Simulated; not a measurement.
# ZnPd: which structure is lowest, part 3 of 3

2 trial structures of ZnPd are relaxed, then compared.

DFT PBE, scalar-relativistic, plane waves, PAW.

## 11. Results

This closing draws on all 3 parts.

Formation energies count from the elements, computed with the same settings in runs not shown here.

```
candidate                              start  space group at the end  atoms  volume (Å³/atom)  energy above the lowest (meV/atom)  gap on the mesh (eV)  formation energy (eV/atom)
        B         LiPd type (P-6m2, No. 187)                   P-6m2      2             14.92                                 0.0                  0.00                      -0.427
        A  zinc blende type (F-43m, No. 216)                   F-43m      2             22.61                               750.2                  0.00                      +0.323
```

**Reading.** B (P-6m2) is lowest, 750 meV/atom under A. Other structures, not tried here, may lie lower. With -0.43 eV/atom the lowest lies under the elements, which doesn't yet make it stable against other compounds of them.

Run times: 7 timed runs behind this (inputs of 2 atoms) took 1.1 s to 3.3 min of wall time each (median 24 s), on one thread of Arm Neoverse V1. For example: PBE single point (2 runs), 1.1 to 1.7 s each; PBE cell relaxation (3 runs), 14 s to 3.3 min each. This isn't a like-for-like benchmark. The hosts were shared with other jobs. The program was a development build.
